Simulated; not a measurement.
# NbInSe4: from a guess to a relaxed structure, part 2 of 2

The task: take a trial cell of NbInSe4 to zero force and stress.

DFT PBE, scalar-relativistic, plane waves, PAW. The steps go on from the part before.

**4. Relaxation on the finer mesh**

The end of the coarse run is made exact in the group found at a tolerance of 0.06 Å and reduced to its primitive cell.

Input file input.yaml:

```yaml
crystal:
  lattice:
    - [6.5212736762, 0.0, 0.0]
    - [0.0, 6.5212736762, 0.0]
    - [0.0, 0.0, 5.467222879]
  atoms:
    - { symbol: Nb, position: [0.0, 0.0, 0.0], spin: 2.22 }
    - { symbol: In, position: [0.0, 0.0, 0.5] }
    - { symbol: Se, position: [0.2990694198, 0.2990694198, 0.5] }
    - { symbol: Se, position: [0.7009305802, 0.7009305802, 0.5] }
    - { symbol: Se, position: [0.7009305802, 0.2990694198, 0.5] }
    - { symbol: Se, position: [0.2990694198, 0.7009305802, 0.5] }
basis:
  ecutwfc: 420
kpoints:
  mp_grid: { grid: [6, 6, 8] }
hamiltonian:
  xc: pbe
scf:
  occupations: { method: gaussian, width: 0.1 }
output:
  forces: true
  stress: true
  eigenvalues: true
  populations: true
magnetization:
  spin_polarized: true
relax:
  adjacent_minimum: "off"
  f_tol: 0.01
  max_steps: 80
  cell: { stress_tol: 0.05 }
```

Run with:

```
$ dft run input.yaml --threads 1 --pin off --max-ram 2560MiB --backend cpu --events-out ev --progress --plain --runs-dir out
```

Standard output, shortened:

```text
Warning: RAYON_NUM_THREADS=1 ignored (pool sized by the plan → 1); use --threads N
[...]
Pseudopotentials: kind: paw
Pseudopotential: Nb, paw, valence charge 13, recommended cutoff 420 eV (normal), Nb.paw
Pseudopotential: In, paw, valence charge 13, recommended cutoff 420 eV (normal), In.paw
Pseudopotential: Se, paw, valence charge 16, recommended cutoff 420 eV (normal), Se.paw
Functional definition: PBE
[...]
Crystal: 6 atoms, lattice volume = 232.505 Å³
Basis set: ecut = 420 eV, 4527 PW (Γ), exchange–correlation on 90×90×80 points (8 copies of the dense FFT grid, shifted against one another)
Bands: 56, of which v1, the nominal top of the filled ones, is band 45 counted from 1 (44 counted from 0)
Symmetry: 16 space group operations
Space group: P4/mmm (ITA 123), of the structure as read, at distance tolerance 6.1e-5 Å
[...]
  cell:  # Å, volume = 233.9536 Å³
    - [6.529898386648724, -2.0425014248628085e-34, 0.0]
    - [2.5531267810785107e-35, 6.529898386648724, 0.0]
    - [0.0, 0.0, 5.486771239992873]
  atoms:
    - { symbol: Nb, position: [2.7709366460174846e-21, -6.927341615043859e-22, 0.0] }
    - { symbol: In, position: [2.770936646017721e-21, -6.927341615043712e-22, 0.5] }
    - { symbol: Se, position: [0.29912025878549847, 0.29912025878549847, 0.5] }
    - { symbol: Se, position: [0.7008797412145015, 0.7008797412145015, 0.5] }
    - { symbol: Se, position: [0.7008797412145015, 0.29912025878549847, 0.5] }
    - { symbol: Se, position: [0.29912025878549847, 0.7008797412145015, 0.5] }
--- Löwdin populations: 6 sites ---
  site symbol       q [e]    m [muB]
     0     Nb     12.4659     3.1955
     1     In     13.1648     0.0277
     2     Se     16.0354    -0.1010
     3     Se     16.0354    -0.1010
     4     Se     16.0354    -0.1010
     5     Se     16.0354    -0.1010
  spilling = 0.002531 (of n_electrons = 90.000000)
```

It took 8 min on 1 thread of Arm Neoverse V1, shared host; peak memory 1.1 GiB.

Relaxation path:

| step | energy from step 1 (eV/cell) | largest force component (eV/Å) | pressure (GPa) | volume (Å³) |
| --- | --- | --- | --- | --- |
| 1 | 0.0000 | 0.0073 | 0.17 | 232.50 |
| 2 | -0.0006 | 0.0047 | -0.05 | 234.23 |
| 3 | -0.0007 | 0.0019 | 0.00 | 233.95 |
| 4 | -0.0008 | 0.0019 | 0.00 | 233.95 |

Step 1 is the start. Step 4 repeats the geometry before it on a plane-wave basis chosen anew for that cell, so its energy need not be comparable with the rows above.

|  | before | after | change |
| --- | --- | --- | --- |
| a (Å) | 6.521 | 6.530 | +0.1 % |
| b (Å) | 6.521 | 6.530 | +0.1 % |
| c (Å) | 5.467 | 5.487 | +0.4 % |
| volume (Å³/atom) | 38.75 | 38.99 | +0.6 % |
| shortest distance (Å) | 2.621 | 2.623 | +0.1 % |
| space group (0.01 Å) | P4/mmm | P4/mmm | same |

Forces and stress were held to the start's 16 operations: a distortion of lower symmetry was not tested.

By site:

```tsv
atom	moment in the atom's sphere (μB)	Löwdin electrons
Nb1	2.08	12.47
In2	0.02	13.16
Se3	-0.06	16.04
Se4	-0.06	16.04
Se5	-0.06	16.04
Se6	-0.06	16.04
```

The Löwdin counts miss 0.23 of the 90 electrons, which the atomic orbitals do not span, so they are no charges.

**5. Changed: preconditioner kerker_dos**

Input file input.yaml:

```yaml
crystal:
  lattice:
    - [6.5298983866, 0.0, 0.0]
    - [0.0, 6.5298983866, 0.0]
    - [0.0, 0.0, 5.48677124]
  atoms:
    - { symbol: Nb, position: [0.0, 0.0, 0.0], spin: 2.22 }
    - { symbol: In, position: [0.0, 0.0, 0.5] }
    - { symbol: Se, position: [0.2991202588, 0.2991202588, 0.5] }
    - { symbol: Se, position: [0.7008797412, 0.7008797412, 0.5] }
    - { symbol: Se, position: [0.7008797412, 0.2991202588, 0.5] }
    - { symbol: Se, position: [0.2991202588, 0.7008797412, 0.5] }
basis:
  ecutwfc: 420
kpoints:
  mp_grid: { grid: [6, 6, 8] }
hamiltonian:
  xc: pbe
scf:
  occupations: { method: gaussian, width: 0.1 }
  mixing: { preconditioner: kerker_dos }
output:
  forces: true
  eigenvalues: true
  stress: true
magnetization:
  spin_polarized: true
```

Run with:

```
$ dft run input.yaml --threads 1 --pin off --max-ram 2560MiB --backend cpu --events-out ev --progress --plain --runs-dir out
```

Standard output:

```text
Warning: RAYON_NUM_THREADS=1 ignored (pool sized by the plan → 1); use --threads N
Engine: dft, aarch64-unknown-linux-gnu
Pseudopotentials: kind: paw
Pseudopotential: Nb, paw, valence charge 13, recommended cutoff 420 eV (normal), Nb.paw
Pseudopotential: In, paw, valence charge 13, recommended cutoff 420 eV (normal), In.paw
Pseudopotential: Se, paw, valence charge 16, recommended cutoff 420 eV (normal), Se.paw
Functional definition: PBE
  parameter kappa = 0.804
  parameter beta = 0.06672455060314922
  exchange = pbe_x(kappa = kappa, mu = beta*pi^2/3)
  correlation = pbe_c(beta = beta)
Crystal: 6 atoms, lattice volume = 233.954 Å³
Basis set: ecut = 420 eV, 4567 PW (Γ), exchange–correlation on 90×90×80 points (8 copies of the dense FFT grid, shifted against one another)
Bands: 56, of which v1, the nominal top of the filled ones, is band 45 counted from 1 (44 counted from 0)
Symmetry: 16 space group operations
Space group: P4/mmm (ITA 123), of the structure as read, at distance tolerance 6.2e-5 Å
Magnetic group: BNS 123.339 (UNI 999), of the structure as read, at distance tolerance 6.2e-5 Å
k-points: 50 of 288
Non-local potential: Nb, projectors of the file, l = 0: 3, l = 1: 2, l = 2: 2, l = 3: 1
Non-local potential: In, projectors of the file, l = 0: 2, l = 1: 2, l = 2: 2, l = 3: 2
Non-local potential: Se, projectors of the file, l = 0: 2, l = 1: 2, l = 2: 3, l = 3: 1
PAW form: soft (Blöchl's): semilocal exchange-correlation on the pseudo side does not see the compensation charge
PAW one-centre angular grid: Nb, 590 points (default); XC on 64 Gauss nodes
PAW one-centre angular grid: In, 590 points (default); XC on 64 Gauss nodes
PAW one-centre angular grid: Se, 590 points (default); XC on 64 Gauss nodes
Initial density: superposition of atomic densities (chi_scale 0.1, normalization cell, long waves kept (reshape's long-wave potential 0.10 eV rms))
Starting moments: Σ|m| = 2.22 μB on 1 of 6 sites
Initial wavefunctions: pseudopotential atomic-orbital guess
Functional: x = pbe(κ = 0.804, μ = 0.2195149727645171), c = pbe(β = 0.06672455060314922)
spin=Collinear: DOS-adaptive Kerker preconditioning applied to the charge; magnetization (m = ρ↑ − ρ↓) channel mixes plain (no charge-response kernel on spin).
SCF iter   1: F=—  HF=-32023.762589 eV  |F-HF|=—  |Δ(HF+E_count)|=         —  Δρ=3.12e-2 (↑3.12e-2 ↓1.87e-2)  dr2=1.98e1  dr2_m=4.25e-1  M=3.129 μB ∫|m|=3.963 μB  β_m=0.30  ethr=3.10e-3  ⟨swp⟩=6.8  Hψ=19998  notcnv=0  defer=1
Mixer restart at iter 1: flushing history
SCF iter   2: F=—  HF=-32021.931409 eV  |F-HF|=—  |Δ(HF+E_count)|=    1.83e0  Δρ=1.68e-2 (↑1.68e-2 ↓1.25e-2)  dr2=6.36e0  dr2_m=1.30e-1  M=3.063 μB ∫|m|=3.811 μB  β_m=0.47  ethr=3.10e-3  ⟨swp⟩=2.8  Hψ=8027  notcnv=0  defer=314
SCF iter   3: F=—  HF=-32020.719708 eV  |F-HF|=—  |Δ(HF+E_count)|=    1.21e0  Δρ=5.95e-3 (↑5.95e-3 ↓4.50e-3)  dr2=3.11e-1  dr2_m=6.87e-3  M=2.867 μB ∫|m|=3.528 μB  β_m=0.65  ethr=3.10e-3  ⟨swp⟩=3.0  Hψ=7968  notcnv=0  defer=326
SCF iter   4: F=—  HF=-32020.772890 eV  |F-HF|=—  |Δ(HF+E_count)|=         —  Δρ=1.77e-3 (↑1.77e-3 ↓1.77e-3)  dr2=5.60e-2  dr2_m=9.56e-4  M=2.789 μB ∫|m|=3.559 μB  β_m=0.65  ethr=3.46e-4  ⟨swp⟩=2.2  Hψ=9605  notcnv=0  defer=322
Mixer restart at iter 4: flushing history
SCF iter   5: F=—  HF=-32020.770759 eV  |F-HF|=—  |Δ(HF+E_count)|=   2.13e-3  Δρ=1.01e-3 (↑1.01e-3 ↓1.01e-3)  dr2=1.74e-2  dr2_m=7.40e-4  M=2.819 μB ∫|m|=3.617 μB  β_m=0.79  ethr=6.23e-5  ⟨swp⟩=2.6  Hψ=9183  notcnv=0  defer=318
SCF iter   6: F=—  HF=-32020.772669 eV  |F-HF|=—  |Δ(HF+E_count)|=         —  Δρ=6.45e-4 (↑6.45e-4 ↓4.34e-4)  dr2=6.86e-3  dr2_m=2.60e-4  M=2.839 μB ∫|m|=3.660 μB  β_m=0.79  ethr=1.93e-5  ⟨swp⟩=2.6  Hψ=9782  notcnv=0  defer=318
Mixer restart at iter 6: flushing history
SCF iter   7: F=—  HF=-32020.773570 eV  |F-HF|=—  |Δ(HF+E_count)|=   9.01e-4  Δρ=4.79e-4 (↑4.79e-4 ↓2.58e-4)  dr2=4.56e-3  dr2_m=9.45e-5  M=2.850 μB ∫|m|=3.672 μB  β_m=0.89  ethr=7.63e-6  ⟨swp⟩=2.2  Hψ=10069  notcnv=0  defer=318
SCF iter   8: F=—  HF=-32020.774347 eV  |F-HF|=—  |Δ(HF+E_count)|=   7.77e-4  Δρ=2.90e-4 (↑2.90e-4 ↓1.92e-4)  dr2=1.46e-3  dr2_m=3.28e-5  M=2.846 μB ∫|m|=3.670 μB  β_m=0.85  ethr=5.07e-6  ⟨swp⟩=3.0  Hψ=10274  notcnv=0  defer=318
SCF iter   9: F=—  HF=-32020.774722 eV  |F-HF|=—  |Δ(HF+E_count)|=   3.74e-4  Δρ=2.80e-4 (↑2.80e-4 ↓1.24e-4)  dr2=6.06e-4  dr2_m=5.41e-5  M=2.839 μB ∫|m|=3.665 μB  β_m=0.93  ethr=1.62e-6  ⟨swp⟩=2.0  Hψ=10139  notcnv=0  defer=316
SCF iter  10: F=—  HF=-32020.774990 eV  |F-HF|=—  |Δ(HF+E_count)|=   2.69e-4  Δρ=8.34e-5 (↑8.34e-5 ↓6.71e-5)  dr2=1.87e-4  dr2_m=2.21e-6  M=2.836 μB ∫|m|=3.662 μB  β_m=0.96  ethr=6.73e-7  ⟨swp⟩=2.0  Hψ=9027  notcnv=0  defer=316
SCF iter  11: F=—  HF=-32020.775111 eV  |F-HF|=—  |Δ(HF+E_count)|=   1.21e-4  Δρ=5.23e-5 (↑5.23e-5 ↓3.46e-5)  dr2=4.59e-5  dr2_m=9.31e-7  M=2.842 μB ∫|m|=3.666 μB  β_m=0.98  ethr=2.07e-7  ⟨swp⟩=2.0  Hψ=6997  notcnv=0  defer=316
SCF iter  12: F=—  HF=-32020.775157 eV  |F-HF|=—  |Δ(HF+E_count)|=   4.62e-5  Δρ=2.56e-5 (↑2.56e-5 ↓1.27e-5)  dr2=5.32e-6  dr2_m=3.29e-7  M=2.841 μB ∫|m|=3.664 μB  β_m=0.99  ethr=5.10e-8  ⟨swp⟩=2.0  Hψ=6599  notcnv=0  defer=316
SCF iter  13: F=—  HF=-32020.775160 eV  |F-HF|=—  |Δ(HF+E_count)|=   3.20e-6  Δρ=6.68e-6 (↑6.68e-6 ↓5.87e-6)  dr2=5.13e-7  dr2_m=2.40e-8  M=2.841 μB ∫|m|=3.664 μB  β_m=1.00  ethr=5.91e-9  ⟨swp⟩=2.0  Hψ=8473  notcnv=0  defer=316
SCF iter  14: F=—  HF=-32020.775161 eV  |F-HF|=—  |Δ(HF+E_count)|=   4.96e-7  Δρ=3.98e-6 (↑3.98e-6 ↓2.93e-6)  dr2=2.89e-7  dr2_m=3.37e-9  M=2.841 μB ∫|m|=3.664 μB  β_m=1.00  ethr=5.70e-10  ⟨swp⟩=2.0  Hψ=7713  notcnv=0  defer=316
SCF iter  15: F=—  HF=-32020.775161 eV  |F-HF|=—  |Δ(HF+E_count)|=   1.66e-7  Δρ=1.66e-6 (↑1.66e-6 ↓1.37e-6)  dr2=3.40e-8  dr2_m=6.51e-10  M=2.841 μB ∫|m|=3.664 μB  β_m=1.00  ethr=3.21e-10  ⟨swp⟩=2.0  Hψ=7689  notcnv=0  defer=316
SCF iter  16: F=—  HF=-32020.775161 eV  |F-HF|=—  |Δ(HF+E_count)|=   5.39e-8  Δρ=1.40e-6 (↑1.40e-6 ↓6.89e-7)  dr2=2.99e-8  dr2_m=8.68e-10  M=2.841 μB ∫|m|=3.664 μB  β_m=0.88  ethr=3.78e-11  ⟨swp⟩=2.0  Hψ=9921  notcnv=0  defer=316
SCF iter  17: F=-32020.775161 eV  HF=-32020.775161 eV  |F-HF|=2.06e-8  |Δ(HF+E_count)|=   3.49e-9  Δρ=1.41e-6 (↑1.41e-6 ↓4.81e-7)  dr2=2.72e-8  dr2_m=9.30e-10  M=2.841 μB ∫|m|=3.664 μB  ethr=3.32e-11  ⟨swp⟩=9.7  Hψ=22196  notcnv=0
SCF 1 converged in 17 iterations: F = -32020.775161 eV  dr2 = 2.72e-8
SCF converged after 17 iterations
Magnetization: 2.8415 μB (46.4207 up, 43.5793 down)
Absolute magnetization: 3.6508 μB (∫|ρ↑−ρ↓|, with the PAW one-centre terms)
Spin contamination: 0.3184 ħ² per cell (⟨S²⟩ above its minimum at these occupations)
Per-site moments (μB) at R_I (Å): [(2.0793915064879123, 1.13164656825), (0.019943161661762868, 1.13164656825), (-0.06454230116210553, 1.0821725458190672), (-0.06454230116210526, 1.0821725458190672), (-0.06454230116210523, 1.0821725458190672), (-0.06454230116210517, 1.0821725458190672)]
Free energy (F): -32020.775161 eV
Harris-Foulkes:  -32020.775161 eV  (|F-HF|=2.06e-8)
Internal energy: -32020.743750 eV  (E = F + TS)
E sigma→0 (E₀):  -32020.759456 eV
Entropy (-TS):   -0.031411 eV (-5.235 meV/atom)
Fermi energy:    4.369905 eV
--- Per-component energies (eV) ---
  E_band       = -2142.788895
  E_kinetic    = 1098.977354
  E_local      = -15984.316387  (includes V_loc(G=0)·N_el)
  E_nonlocal   = -1885.997022
  E_hartree    = 7430.953605
  E_xc         = -799.561002
  E_vxc        = -693.656570  (∫ρ·V_xc dr)
  E_paw        = -14876.100351  (= ΣΔE_a)
  E_vpaw       = 460.294358  (= ΣTr[D̂ρ^β])
  E_aug_tail   = -0.002362  (compensation charges beyond the density's cutoff)
  E_ewald      = -7004.697585
  E_smearing   = -0.031411  (= −TS)
  E_closure    = 0.000000  (closes the sum)
  Σ components = -32020.775161   (vs F -32020.775161, Δ=0.00e0)
--- Forces (eV/Å), atoms counted from 1 ---
  atom   1  Nb     0.00000000    -0.00000000     0.00000000
  atom   2  In    -0.00000000     0.00000000     0.00000000
  atom   3  Se     0.00194445     0.00194445     0.00000000
  atom   4  Se    -0.00194445    -0.00194445     0.00000000
  atom   5  Se    -0.00194445     0.00194445     0.00000000
  atom   6  Se     0.00194445    -0.00194445     0.00000000
  max |Σ_I F_I| component: 2.78e-17 eV/Å
--- Stress (GPa, compression-positive) ---
       -0.004231       0.000000       0.000000
        0.000000      -0.004231       0.000000
        0.000000       0.000000       0.002634
  P = ⅓ Tr σ = -0.0019 GPa (-0.019 kbar)
--- Band table (eV; the first three rows and the last of 100) ---
  k-point 0 ↑: bands = ["-51.3055", "-43.9527", "-43.9407", "-43.9330", "-43.9330", "-43.9315", "-43.9315", "-43.9248", "-43.9101", "-43.7687", "-43.7649", "-43.7649", "-43.7601", "-43.7486", "-43.7438", "-43.7438", "-43.7401", "-43.7049", "-43.6963", "-43.6963", "-43.6893", "-27.5491", "-27.5491", "-27.4538", "-10.5046", "-10.2836", "-10.0864", "-10.0864", "-10.0442", "-9.9802", "-8.5163", "-8.5163", "-6.5675", "-2.9985", "-0.5470", "0.0834", "0.0834", "1.0669", "2.2253", "2.5149", "2.5149", "3.9147", "4.0569", "4.1419", "4.1794", "4.3518", "4.3518", "4.9005", "4.9005", "5.4751", "6.3389", "6.4836", "7.4965", "7.8951", "7.8951", "10.0371"]
  k-point 1 ↑: bands = ["-51.3055", "-43.9527", "-43.9407", "-43.9330", "-43.9330", "-43.9315", "-43.9315", "-43.9248", "-43.9101", "-43.7687", "-43.7649", "-43.7649", "-43.7601", "-43.7486", "-43.7438", "-43.7438", "-43.7401", "-43.7049", "-43.6963", "-43.6963", "-43.6893", "-27.5491", "-27.5491", "-27.4555", "-10.4990", "-10.2835", "-10.0846", "-10.0846", "-10.0442", "-9.9687", "-8.5157", "-8.5157", "-6.5665", "-2.9525", "-0.5424", "0.0718", "0.0718", "0.9570", "2.2482", "2.5124", "2.5124", "3.8669", "3.9045", "4.1344", "4.2639", "4.2639", "4.4606", "4.9466", "4.9466", "5.0012", "6.3286", "6.4845", "7.8598", "7.9991", "7.9991", "9.8990"]
  k-point 2 ↑: bands = ["-51.3054", "-43.9527", "-43.9407", "-43.9330", "-43.9330", "-43.9315", "-43.9315", "-43.9248", "-43.9101", "-43.7687", "-43.7649", "-43.7649", "-43.7601", "-43.7486", "-43.7438", "-43.7438", "-43.7401", "-43.7049", "-43.6963", "-43.6963", "-43.6893", "-27.5492", "-27.5492", "-27.4595", "-10.4864", "-10.2833", "-10.0802", "-10.0802", "-10.0441", "-9.9401", "-8.5141", "-8.5141", "-6.5640", "-2.8311", "-0.5313", "0.0441", "0.0441", "0.7046", "2.3085", "2.5054", "2.5054", "3.6221", "3.8795", "4.0968", "4.0968", "4.1606", "4.3232", "4.7227", "5.0228", "5.0228", "6.3005", "6.4867", "8.2387", "8.2387", "8.5126", "9.5825"]
  k-point 49 ↓: bands = ["-49.8128", "-43.9566", "-43.9451", "-43.9375", "-43.9375", "-43.9357", "-43.9357", "-43.9294", "-43.9146", "-43.7835", "-43.7797", "-43.7797", "-43.7750", "-43.7614", "-43.7566", "-43.7566", "-43.7529", "-43.7215", "-43.7131", "-43.7131", "-43.7062", "-25.9429", "-25.7387", "-25.7387", "-10.5891", "-10.2060", "-10.0604", "-10.0604", "-10.0425", "-9.5968", "-8.6738", "-8.6738", "-7.4245", "-0.1684", "0.2405", "0.3081", "0.6728", "0.6728", "1.1889", "1.7841", "2.2342", "2.2342", "2.8522", "2.8522", "4.3786", "4.7641", "5.9598", "5.9598", "6.1793", "6.4064", "6.8991", "8.0425", "9.0024", "9.0024", "10.9473", "11.1631"]
```

Run time: 2.5 min. Hardware: 1 thread of Arm Neoverse V1, shared host; peak memory 1.1 GiB.

```tsv
run	ending	energy change	pressure (GPa)	gap (eV)	abs. moment (μB)	force (eV/Å)	cycles	time
step 4	converged	0	0.0	0.00	3.65	0.00	-	8 min
variant	converged	0.0 meV/atom	0.0	0.00	3.65	0.00	17	2.5 min
```

The changed mixing doesn't alter the result here (within 0.5 meV/atom).

**6. Results**

This closing draws on all 2 parts. Changes of volume or cell count from the first structure of part 1.

| quantity | value |
| --- | --- |
| symmetry at the end (tolerance 0.05 Å) | space group P4/mmm (No. 123) |
| conventional cell | a = 6.530 Å, b = 6.530 Å, c = 5.487 Å, α = 90.00°, β = 90.00°, γ = 90.00° |
| volume | 38.99 Å³/atom |
| energy over the elements | +0.95 eV/atom |
| gap on the mesh | none (metal) |
| total moment | 2.84 μB/cell |

The space group P4/mmm (No. 123) is kept, and the volume per atom grows by 33.2 % from the first guess. The formation energy is positive, so the separate elements lie lower. No finished test with a distortion of lower symmetry is shown, so the end may be a saddle point. Other magnetic orders were not searched.
